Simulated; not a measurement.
# C₂H₂BF₂N, SMILES FBC1(F)C=N1: a geometry optimisation

Program: the DFT code, driven from Python.

The cells in order, each with its output:

In [1]:
```python
import itertools
import warnings

import dft as az
from ase import Atoms
from ase.data import atomic_numbers, covalent_radii
import numpy as np

warnings.simplefilter("ignore", az.DeckWarning)
```

In [2]:
```python
atoms = Atoms(["F", "B", "C", "F", "C", "N", "H", "H"], positions=[
    [0.8332, -2.1886, 0.0667],
    [0.9787, -0.7168, 0.1084],
    [-0.1745, 0.2626, -0.4557],
    [-0.465, 0.2322, -1.768],
    [-1.0916, 0.6388, 0.4156],
    [-0.0639, 1.5334, 0.0445],
    [2.0261, -0.2767, 0.5302],
    [-1.9509, 0.4579, 1.0023],
])
system = az.Crystal.molecule_from_ase(atoms)
```

In [3]:
```python
calculation = (
    system.calculation()
    .basis(gaussian="cc-pVDZ")  # the orbital basis, by name
    .functional("cam_b3lyp")
)
symbols = [site.symbol for site in system.cartesian_sites]
start = np.array([site.position_ang for site in system.cartesian_sites], dtype=float)
report = calculation.relax(force_tolerance=0.01, max_steps=100).run(threads=1, pin="off").report
end = np.array(report["positions_ang"])
```

In [4]:
```python
print("reference energy %16.6f eV" % report["reference_energy_ev"])
print("total energy     %16.6f eV" % report["free_energy_ev"])
print("occupied orbitals outside the frozen core (up, down):", report["n_occupied"], " frozen:", report["n_frozen"], " virtual:", report["n_virtual"])
```
```text
reference energy     -9702.362768 eV
total energy         -9702.362768 eV
occupied orbitals outside the frozen core (up, down): [22, 22]  frozen: 0  virtual: [72, 72]
```

In [5]:
```python
# pairs closer than 1.2 times the sum of covalent radii, before or after
radius = [covalent_radii[atomic_numbers[s]] for s in symbols]
span = lambda where, i, j: np.linalg.norm(where[i] - where[j])
bonded = [(i, j) for i, j in itertools.combinations(range(len(symbols)), 2) if min(span(start, i, j), span(end, i, j)) < 1.2 * (radius[i] + radius[j])]
print("pair        before    after (A)")
for i, j in bonded:
    print(f"{symbols[i]}{i}-{symbols[j]}{j}".ljust(10), f"{span(start, i, j):8.4f} {span(end, i, j):8.4f}")
for first, second in list(itertools.combinations(bonded, 2)):
    shared = set(first) & set(second)
    if shared and symbols[(j := shared.pop())] != "H":
        i, k = sorted((set(first) | set(second)) - {j})
        u, v = end[i] - end[j], end[k] - end[j]
        angle = np.degrees(np.arccos(np.clip(u @ v / np.linalg.norm(u) / np.linalg.norm(v), -1, 1)))
        print(f"final angle {symbols[i]}{i}-{symbols[j]}{j}-{symbols[k]}{k}: {angle:.2f} deg")
with open("c2h2bf2n_opt.xyz", "w") as handle:
    handle.write(f"{len(symbols)}\nrelaxed C2H2BF2N\n")
    handle.writelines(f"{s:2s} {x:11.6f} {y:11.6f} {z:11.6f}\n" for s, (x, y, z) in zip(symbols, end))
```
```text
pair        before    after (A)
F0-B1        1.4796   1.3248
B1-C2        1.6147   1.5484
B1-H6        1.2119   1.2034
C2-F3        1.3444   1.3706
C2-C4        1.3198   1.4499
C2-N5        1.3702   1.5208
C4-N5        1.4122   1.2525
C4-H7        1.0561   1.0902
final angle F0-B1-C2: 119.92 deg
final angle F0-B1-H6: 119.12 deg
final angle C2-B1-H6: 120.95 deg
final angle B1-C2-F3: 116.30 deg
final angle B1-C2-C4: 124.87 deg
final angle B1-C2-N5: 118.67 deg
final angle F3-C2-C4: 115.90 deg
final angle F3-C2-N5: 113.63 deg
final angle C4-C2-N5: 49.81 deg
final angle C2-C4-N5: 68.04 deg
final angle C2-C4-H7: 151.27 deg
final angle C2-N5-C4: 62.16 deg
final angle N5-C4-H7: 140.38 deg
```

File `c2h2bf2n_opt.xyz` afterwards:
```text
8
relaxed C2H2BF2N
F     1.443300   -1.810876   -0.689728
B     1.029995   -0.796016    0.054862
C    -0.179197    0.055850   -0.403070
F    -0.715019   -0.257620   -1.625039
C    -1.026584    0.834201    0.479188
N    -0.176720    1.546718   -0.102989
H     1.601542   -0.555309    1.086109
H    -1.885218    0.925852    1.144668
```

What to keep in mind:
- Total energies depend on the basis set; only differences at equal settings carry meaning.
- The end point is the stationary point reached from this start; no frequency run checks that it is a minimum, and the basis set is modest.
- Hardware and time: 84 s on 1 thread of Arm Neoverse V2 (shared host), peak memory 0.29 GiB.
